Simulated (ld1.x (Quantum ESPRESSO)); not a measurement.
# A TM potential for beryllium, from input to tests

Aim: build the potential from the settings below, then test how well it stands in for the atom: other configurations, scattering, ghost states and the plane-wave cutoff that it needs.

Program: ld1.x (Quantum ESPRESSO) 7.5. Reference atom: PBE, scalar-relativistic, spherical and spin-unpolarised. All values are calculated.

## Step 1: Settings

Typed settings, in words:

* element: beryllium (Be, Z = 4)
* type: norm-conserving Troullier–Martins (Kleinman–Bylander form)
* frozen core: none
* valence charge: 4
* reference configuration: 1s2 2s2 2p0
* partial waves: 1s (bound): rc 0.30 bohr; 2p (bound, empty): rc 2.75 bohr; 3d channel at 0.05 Ry: rc 2.60 bohr
* occupied shells without a wave: 2s
* local potential: the d channel
* core correction: not asked for

The outer shells as boxes (Hund's rule for the drawing; the calculation is spin-unpolarised):

```
1s [↑↓]
2s [↑↓]
2p [  ][  ][  ]
```

An earlier all-electron run gives the scale for the radii.

All-electron outer shells of the reference configuration (PBE, scalar-relativistic, ld1.x):

```
shell  level (eV)  outermost node (bohr)  outermost maximum (bohr)
   1s     -106.21                      –                      0.27
   2s       -5.61                   0.59                      2.04
   2p       -2.02                      –                      2.28
```

## Step 2: The generation run

Input file Be.in:

```
 &input
   title='Be', zed=4., rel=1, dft='PBE', iswitch=3,
   config='[He] 2s2 2p0 3d-2',
   nld=3, rlderiv=3.00, eminld=-10.0, emaxld=5.0, deld=0.04
 /
 &inputp
   pseudotype=2, tm=.true., lloc=2,
   nlcc=.false.,
   file_pseudopw='Be.UPF', file_wfcaegen='ae.wfc', file_wfcncgen='nc.wfc', file_beta='beta', file_chi='chi'
 /
3
1S  1  0   2.00   0.00  0.30  0.30  0.0
2P  2  1   0.00   0.00  2.75  2.75  0.0
3D  3  2  -2.00   0.05  2.60  2.60  0.0
 &test
   configts(1)='1s2 2s2 2p0'
 /
```

Started as:

```
$ ld1.x < Be.in > Be.out
```

The output, Be.out (without the banner and most projector matrices):

```text
     Program LD1 v.7.5
     --------------------------- All-electron run ----------------------------

     Be
     scalar relativistic calculation

     atomic number is  4.00
     dft =PBE   lsd =0 sic =0 latt =0  beta=0.20 tr2=1.0E-14
     Exchange-correlation= PBE
                           (   1   4   3   4   0   0   0)
     mesh =1041 r(mesh) = 100.85720 a.u. xmin = -7.00 dx = 0.01250
     1 Ry =  13.60569312 eV, c = 137.03599908

     n l     nl                  e(Ry)          e(Ha)          e(eV)
     1 0     1S 1( 2.00)        -7.8065        -3.9033      -106.2130
     2 0     2S 1( 2.00)        -0.4123        -0.2062        -5.6098
     2 1     2P 1( 0.00)        -0.1484        -0.0742        -2.0185

     final scf error:  5.8E-15 reached in  21 iterations

     Etot =     -29.265949 Ry,     -14.632974 Ha,    -398.183518 eV

     Ekin =      29.133169 Ry,      14.566584 Ha,     396.376955 eV
     Encl =     -67.300390 Ry,     -33.650195 Ha,    -915.668457 eV
     Eh   =      14.340977 Ry,       7.170488 Ha,     195.118930 eV
     Exc  =      -5.439704 Ry,      -2.719852 Ha,     -74.010946 eV

     normalization and overlap integrals

     s(1S/1S) =  1.000000  <r> =   0.4208  <r2> =    0.2416  r(max) =   0.2661
     s(2S/2S) =  1.000000  <r> =   2.6034  <r2> =    8.1460  r(max) =   2.0415
     s(2P/2P) =  1.000000  <r> =   3.2186  <r2> =   13.2412  r(max) =   2.2846

     ------------------------ End of All-electron run ------------------------

     --------------------- Generating NC pseudopotential ---------------------

      Generating local pot.: lloc=2, matching radius rcloc =   2.6000

      Wfc   1S  rcut= 0.298  Using Troullier-Martins method

      Wfc   2P  rcut= 2.756  Using Troullier-Martins method

       Warning: n=1, l=0 expected 0 nodes, found 1
       Setting wfc to zero for this iteration
       (This warning will only be printed once per wavefunction)

     ------------------- End of pseudopotential generation -------------------

     [... the all-electron block is printed once more ...]


     Computing logarithmic derivative in   2.98911
     Computing logarithmic derivative in   2.98911
     Computing the partial wave expansion
     R is outside the sphere for l=    0 j= 0.00
     R is outside the sphere for l=    1 j= 0.00
       no projector for channel:   2

     ---------------------- Testing the pseudopotential ----------------------

     Be
     scalar relativistic calculation

     atomic number is  4.00   valence charge is  4.00
     dft =PBE   lsd =0 sic =0 latt =0  beta=0.20 tr2=1.0E-14
     mesh =1041 r(mesh) = 100.85720 xmin = -7.00 dx = 0.01250

     n l     nl             e AE (Ry)        e PS (Ry)    De AE-PS (Ry)
     1 0     1S   1( 2.00)       -7.80651       -7.80729        0.00078
     2 0     2S   1( 2.00)       -0.41231       -0.37744       -0.03487  !
     2 1     2P   1( 0.00)       -0.14836       -0.14836        0.00000

     eps = 1.7E-16  iter = 14

     Etot =     -29.265949 Ry,     -14.632974 Ha,    -398.183518 eV
     Etotps =   -28.820890 Ry,     -14.410445 Ha,    -392.128191 eV

     Ekin =      27.749377 Ry,      13.874689 Ha,     377.549511 eV
     Encl =     -28.129912 Ry,     -14.064956 Ha,    -382.726944 eV
     Ehrt =      13.939177 Ry,       6.969589 Ha,     189.652167 eV
     Ecxc =      -5.337693 Ry,      -2.668846 Ha,     -72.623012 eV
     Epseu=     -37.041840 Ry,     -18.520920 Ha,    -503.979914 eV

     ---------------------- End of pseudopotential test ----------------------
```

Run time: 0.94 s. Hardware: 1 thread of Neoverse-V1, shared host. This counts the later configuration tests of the new file too.

Partial waves on a coarse radial grid (AE all-electron, PS pseudo):

```csv
r (bohr),2p AE,2p PS,1s AE,1s PS
0.138,0.0223,0.0093,1.1731,1.1911
0.275,0.0699,0.0361,1.3849,1.3850
0.413,0.1271,0.0786,1.2502,1.2502
0.550,0.1853,0.1325,1.0188,1.0188
0.688,0.2412,0.1943,0.7859,0.7859
0.825,0.2922,0.2581,0.5885,0.5885
0.963,0.3380,0.3203,0.4303,0.4303
1.100,0.3780,0.3760,0.3105,0.3105
1.238,0.4141,0.4234,0.2217,0.2217
1.375,0.4453,0.4608,0.1578,0.1578
1.513,0.4715,0.4888,0.1114,0.1114
1.650,0.4924,0.5082,0.0785,0.0785
1.788,0.5087,0.5209,0.0550,0.0550
1.925,0.5203,0.5284,0.0385,0.0385
2.062,0.5279,0.5324,0.0269,0.0269
2.200,0.5318,0.5338,0.0186,0.0186
2.338,0.5323,0.5329,0.0129,0.0129
2.475,0.5299,0.5300,0.0090,0.0090
2.613,0.5251,0.5251,0.0062,0.0062
2.750,0.5181,0.5181,0.0043,0.0043
2.888,0.5093,0.5093,0.0030,0.0030
3.025,0.4990,0.4990,0.0020,0.0020
3.162,0.4876,0.4876,0.0014,0.0014
3.300,0.4752,0.4752,0.0010,0.0010
3.438,0.4620,0.4620,0.0007,0.0007
3.575,0.4485,0.4485,0.0005,0.0005
```

## Step 3: Configuration tests

Input file Be.test.in:

```
 &input
   title='Be', zed=4., rel=1, dft='PBE', iswitch=2,
   config='[He] 2s2 2p0 3d-2'
 /
 &test
   file_pseudo='Be.UPF', nconf=8,
   configts(1)='1s2 2s2 2p0',
   configts(2)='1s2 2s1 2p0',
   configts(3)='1s2 2s0 2p0',
   configts(4)='1s2 2s1.5 2p0',
   configts(5)='1s2 2s0 2p1',
   configts(6)='1s2 2s1 2p1',
   configts(7)='1s1 2s2 2p0',
   configts(8)='1s2 2s0 2p2'
 /
```

Started as:

```
$ ld1.x < Be.test.in > Be.test.out
```

Be.test.out, the pseudopotential blocks, each with the warnings that came before it:

```text
     Warning: n=1, l=0 expected 0 nodes, found 1
     ---------------------- Testing the pseudopotential ----------------------

     Be
     scalar relativistic calculation

     atomic number is  4.00   valence charge is  4.00
     dft =PBE   lsd =0 sic =0 latt =0  beta=0.20 tr2=1.0E-14
     mesh =1041 r(mesh) = 100.85720 xmin = -7.00 dx = 0.01250

     n l     nl             e AE (Ry)        e PS (Ry)    De AE-PS (Ry)
     1 0     1S   1( 2.00)       -7.80651       -7.80729        0.00078
     2 0     2S   1( 2.00)       -0.41231       -0.37744       -0.03487  !
     2 1     2P   1( 0.00)       -0.14836       -0.14836        0.00000

     eps = 3.9E-17  iter = 14

     Etot =     -29.265949 Ry,     -14.632974 Ha,    -398.183519 eV
     Etotps =   -28.820890 Ry,     -14.410445 Ha,    -392.128191 eV

     Ekin =      27.749377 Ry,      13.874689 Ha,     377.549511 eV
     Encl =     -28.129912 Ry,     -14.064956 Ha,    -382.726944 eV
     Ehrt =      13.939177 Ry,       6.969589 Ha,     189.652167 eV
     Ecxc =      -5.337693 Ry,      -2.668846 Ha,     -72.623012 eV
     Epseu=     -37.041840 Ry,     -18.520920 Ha,    -503.979914 eV

     ---------------------- End of pseudopotential test ----------------------

     ---------------------- Testing the pseudopotential ----------------------

     Be
     [...]
     n l     nl             e AE (Ry)        e PS (Ry)    De AE-PS (Ry)
     1 0     1S   1( 2.00)       -8.65727       -8.60413       -0.05314  !
     2 0     2S   1( 1.00)       -1.00697       -0.94032       -0.06665  !
     2 1     2P   1( 0.00)       -0.71855       -0.69888       -0.01967  !

     eps = 4.4E-15  iter = 14

     Etot =     -28.563987 Ry,     -14.281994 Ha,    -388.632847 eV
     Etotps =   -28.168991 Ry,     -14.084495 Ha,    -383.258645 eV
     dEtot_ae =       0.701961 Ry
     dEtot_ps =       0.651900 Ry,   Delta E=       0.050062 Ry

     [...]
     ---------------------- End of pseudopotential test ----------------------

     ---------------------- Testing the pseudopotential ----------------------

     Be
     [...]
     n l     nl             e AE (Ry)        e PS (Ry)    De AE-PS (Ry)
     1 0     1S   1( 2.00)       -9.72259       -9.58729       -0.13530  !
     2 0     2S   1( 0.00)       -1.53571       -1.41068       -0.12503  !
     2 1     2P   1( 0.00)       -1.27415       -1.20979       -0.06436  !

     eps = 7.4E-15  iter =  6

     Etot =     -27.244797 Ry,     -13.622399 Ha,    -370.684352 eV
     Etotps =   -26.939194 Ry,     -13.469597 Ha,    -366.526412 eV
     dEtot_ae =       2.021151 Ry
     dEtot_ps =       1.881696 Ry,   Delta E=       0.139455 Ry

     [...]
     ---------------------- End of pseudopotential test ----------------------

     ---------------------- Testing the pseudopotential ----------------------

     Be
     [...]
     n l     nl             e AE (Ry)        e PS (Ry)    De AE-PS (Ry)
     1 0     1S   1( 2.00)       -8.20191       -8.17838       -0.02353  !
     2 0     2S   1( 1.50)       -0.69809       -0.64836       -0.04972  !
     2 1     2P   1( 0.00)       -0.41669       -0.40830       -0.00839  !

     eps = 9.2E-15  iter = 16

     Etot =     -28.989532 Ry,     -14.494766 Ha,    -394.422676 eV
     Etotps =   -28.565549 Ry,     -14.282775 Ha,    -388.654100 eV
     dEtot_ae =       0.276417 Ry
     dEtot_ps =       0.255341 Ry,   Delta E=       0.021076 Ry

     [...]
     ---------------------- End of pseudopotential test ----------------------

     BEWARE! Errors in PS-KS equations
     ---------------------- Testing the pseudopotential ----------------------

     Be
     [...]
     n l     nl             e AE (Ry)        e PS (Ry)    De AE-PS (Ry)
     1 0     1S   1( 2.00)       -8.69537       -8.60641       -0.08896  !
     2 0     2S   1( 0.00)       -1.01051       -0.93262       -0.07789  !
     2 1     2P   1( 1.00)       -0.72432       -0.69384       -0.03048  !

     eps = 9.9E-15  iter =  9

     Etot =     -28.276661 Ry,     -14.138331 Ha,    -384.723579 eV
     Etotps =   -27.928806 Ry,     -13.964403 Ha,    -379.990760 eV
     dEtot_ae =       0.989287 Ry
     dEtot_ps =       0.892085 Ry,   Delta E=       0.097203 Ry

     [...]
     ---------------------- End of pseudopotential test ----------------------

     ---------------------- Testing the pseudopotential ----------------------

     Be
     [...]
     n l     nl             e AE (Ry)        e PS (Ry)    De AE-PS (Ry)
     1 0     1S   1( 2.00)       -7.91087       -7.87468       -0.03619  !
     2 0     2S   1( 1.00)       -0.45311       -0.40660       -0.04650  !
     2 1     2P   1( 1.00)       -0.18631       -0.17685       -0.00947  !

     eps = 9.7E-15  iter = 12

     Etot =     -29.000445 Ry,     -14.500222 Ha,    -394.571149 eV
     Etotps =   -28.591393 Ry,     -14.295696 Ha,    -389.005717 eV
     dEtot_ae =       0.265504 Ry
     dEtot_ps =       0.229498 Ry,   Delta E=       0.036007 Ry

     [...]
     ---------------------- End of pseudopotential test ----------------------

     ---------------------- Testing the pseudopotential ----------------------

     Be
     [...]
     n l     nl             e AE (Ry)        e PS (Ry)    De AE-PS (Ry)
     1 0     1S   1( 1.00)      -11.12149      -11.24476        0.12326  !
     2 0     2S   1( 2.00)       -1.32596       -1.22428       -0.10168  !
     2 1     2P   1( 0.00)       -1.03401       -1.00381       -0.03021  !

     eps = 2.7E-16  iter = 12

     Etot =     -19.837384 Ry,      -9.918692 Ha,    -269.901353 eV
     Etotps =   -19.326232 Ry,      -9.663116 Ha,    -262.946784 eV
     dEtot_ae =       9.428565 Ry
     dEtot_ps =       9.494658 Ry,   Delta E=      -0.066093 Ry

     [...]
     ---------------------- End of pseudopotential test ----------------------

     ---------------------- Testing the pseudopotential ----------------------

     Be
     [...]
     n l     nl             e AE (Ry)        e PS (Ry)    De AE-PS (Ry)
     1 0     1S   1( 2.00)       -8.00017       -7.93232       -0.06785  !
     2 0     2S   1( 0.00)       -0.48384       -0.42885       -0.05499  !
     2 1     2P   1( 2.00)       -0.21601       -0.19960       -0.01641  !

     eps = 6.1E-15  iter = 10

     Etot =     -28.732990 Ry,     -14.366495 Ha,    -390.932239 eV
     Etotps =   -28.361780 Ry,     -14.180890 Ha,    -385.881672 eV
     dEtot_ae =       0.532959 Ry
     dEtot_ps =       0.459111 Ry,   Delta E=       0.073849 Ry

     [...]
     ---------------------- End of pseudopotential test ----------------------
```

1 test gave no usable energy difference (1s2 2s0 2p1).

Energies count from the reference configuration 1s2 2s2 2p0; the error is all-electron less pseudo.

| valence configuration | charge | ΔE all-electron (eV) | error AE − PS (meV) |
| --- | --- | --- | --- |
| 1s2 2s1 2p0 | +1 | 9.551 | +681 |
| 1s2 2s0 2p0 | +2 | 27.499 | +1897 |
| 1s2 2s1.5 2p0 | +0.5 | 3.761 | +287 |
| 1s2 2s1 2p1 | 0 | 3.612 | +490 |
| 1s1 2s2 2p0 | +1 | 128.282 | -899 |
| 1s2 2s0 2p2 | 0 | 7.251 | +1005 |

## Step 4: Does it scatter like the atom?

Taken from the files of the generation run. The phase is arctan(r·u′/u) with u = r·R, unwrapped, with energies in Ry. A pole is an energy at which the radial function vanishes at the test radius. The pseudo phase is shifted by a multiple of π to meet the all-electron one at the reference energy. Levels narrower than the energy grid can be missing from the poles. The last column is the largest difference on the grid between −1 and +1 Ry.

```tsv
channel	radius (bohr)	reference (Ry)	poles AE	poles PS	window around the reference with phases within 0.05 rad (Ry)	largest difference near zero (rad)
s	2.99	-7.81	0.25, 4.76	0.38	below -0.8	0.193
p	2.99	-0.15	0.50, 4.15	0.51, 4.62	below 1.5	0.007
d	2.99	0.05	2.48	2.50	below 4.2	0.001
```

Phases (rad) along the scan:

```csv
E (Ry),s AE,s PS,d AE,d PS
-10.00,1.462,1.462,1.466,1.466
-9.52,1.459,1.459,1.464,1.464
-9.04,1.456,1.456,1.461,1.461
-8.56,1.453,1.453,1.458,1.458
-8.08,1.449,1.449,1.455,1.455
-7.60,1.445,1.445,1.452,1.452
-7.12,1.441,1.441,1.448,1.448
-6.64,1.435,1.435,1.444,1.444
-6.16,1.430,1.430,1.439,1.439
-5.68,1.423,1.423,1.434,1.434
-5.20,1.416,1.416,1.428,1.428
-4.72,1.407,1.407,1.421,1.421
-4.24,1.397,1.397,1.414,1.414
-3.76,1.384,1.384,1.405,1.405
-3.28,1.367,1.367,1.394,1.394
-2.80,1.345,1.346,1.381,1.381
-2.32,1.315,1.315,1.365,1.365
-1.84,1.265,1.266,1.343,1.343
-1.36,1.169,1.173,1.315,1.315
-0.88,0.866,0.897,1.272,1.272
-0.40,-0.829,-0.636,1.203,1.203
0.08,-1.497,-1.440,1.064,1.064
0.56,-1.667,-1.624,0.670,0.670
1.04,-1.792,-1.736,-0.568,-0.565
1.52,-1.980,-1.865,-1.256,-1.254
2.00,-2.546,-2.131,-1.465,-1.463
2.48,-3.931,-3.090,-1.570,-1.567
2.96,-4.402,-4.168,-1.649,-1.644
3.44,-4.554,-4.457,-1.734,-1.724
3.92,-4.631,-4.572,-1.869,-1.843
4.40,-4.682,-4.636,-2.254,-2.137
4.88,-4.721,-4.680,-3.735,-3.382
```

## Step 5: Cutoff and ghost test in a Bessel basis

A separate test, outside the generator: the pseudo-atom's Hamiltonian at the reference potential is diagonalised in spherical Bessel functions j_l(qr) that vanish at 20 bohr, with q² up to the cutoff.

Even at 400 Ry an occupied level stays 74 mRy from its reference, so no cutoffs are read. The ghost test is not conclusive.

## Step 6: What came out

| quantity | value |
| --- | --- |
| cutoffs | not determined |
| bound ghosts | not determined |
| largest miss of a reference level | 474 meV (2s) |
| largest test error (AE − PS) | +1897 meV, for 1s2 2s0 2p0 (1 test unsolved) |
| largest phase difference near zero energy, channels read | 0.193 rad |

Already in the reference configuration the 2s level is off by 474 meV; it has no partial wave or projector of its own. The worst unpolarised test, 1s2 2s0 2p0, is off by 1897 meV on 27.5 eV; by total energies transferability rates as poor. Of the tests 1 gave no usable energy difference, which is a warning in itself. Even at 400 Ry an occupied level stays 74 mRy from its reference, so no cutoffs are read. Ghosts could not be judged. Near zero energy the largest phase difference among the channels read is 0.19 rad, in the s channel. All of this concerns the isolated atom, not yet a solid.
